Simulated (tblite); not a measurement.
# C7H13BFN: the cost of one run

Programs: tblite 0.8.0 and PySCF 2.14.0, with density-fitted response routines of our own. Each step states its level of theory. These are calculated values for one molecule in the gas phase, unless marked as measured. Atoms count from 0, in the outputs and in this text.

### Step 1. The molecule as given

23 atoms, charge 0, multiplicity 1; geometry from: force field or distance geometry start.

Bonds of the start (Å): C0–C1 1.51, C1–C2 1.53, C2–C3 1.52, C3–C4 1.52, C4–C5 1.53, C5–C6 1.47, C6–N7 1.16, N7–B8 1.48, B8–F9 1.46, C4–C2 1.52, C0–H10 1.11, C0–H11 1.11, C0–H12 1.12, C1–H13 1.12, C1–H14 1.12, C2–H15 1.11, C3–H16 1.10, C3–H17 1.12, C4–H18 1.11, C5–H19 1.11, C5–H20 1.10, B8–H21 1.19, B8–H22 1.20.

### Step 2. Geometry optimisation with GFN2-xTB

What the job is given:

```
{"job": {"kind": "relax", "xc": "GFN2-xTB", "basis": "xTB"}, "charge": 0, "multiplicity": 1}
C     -2.530900     1.567300     0.255800
C     -1.328100     0.657400     0.291000
C     -1.211600    -0.162100    -0.999600
C     -1.650600    -1.613000    -0.920700
C     -0.176000    -1.275600    -1.087300
C      0.713100    -1.587100     0.112200
C      1.822600    -0.622500     0.173100
N      2.697000     0.141700     0.229800
B      3.808000     1.116000     0.288400
F      3.259100     2.466200     0.218500
H     -2.602900     2.153200     1.197100
H     -2.462600     2.274900    -0.594100
H     -3.473300     0.971400     0.159100
H     -0.406600     1.276300     0.405300
H     -1.416500     0.015700     1.201300
H     -1.436300     0.341900    -1.960700
H     -2.141400    -1.997700    -1.828400
H     -1.947900    -1.984600     0.096800
H      0.216300    -1.471900    -2.109100
H      0.178000    -1.576700     1.086300
H      1.140900    -2.596100    -0.012200
H      4.542900     0.940700    -0.626300
H      4.402100     0.991700     1.324100
```

Launch:

```console
$ OMP_NUM_THREADS=1 python probes_run.py task.json out
```

This one command runs all jobs of the session in turn.

Q: Estimate the wall time and peak memory of this first job on 1 thread of Intel Xeon at 2.70GHz, shared host.

About 2.6 s, with a peak of 0.18 GiB.
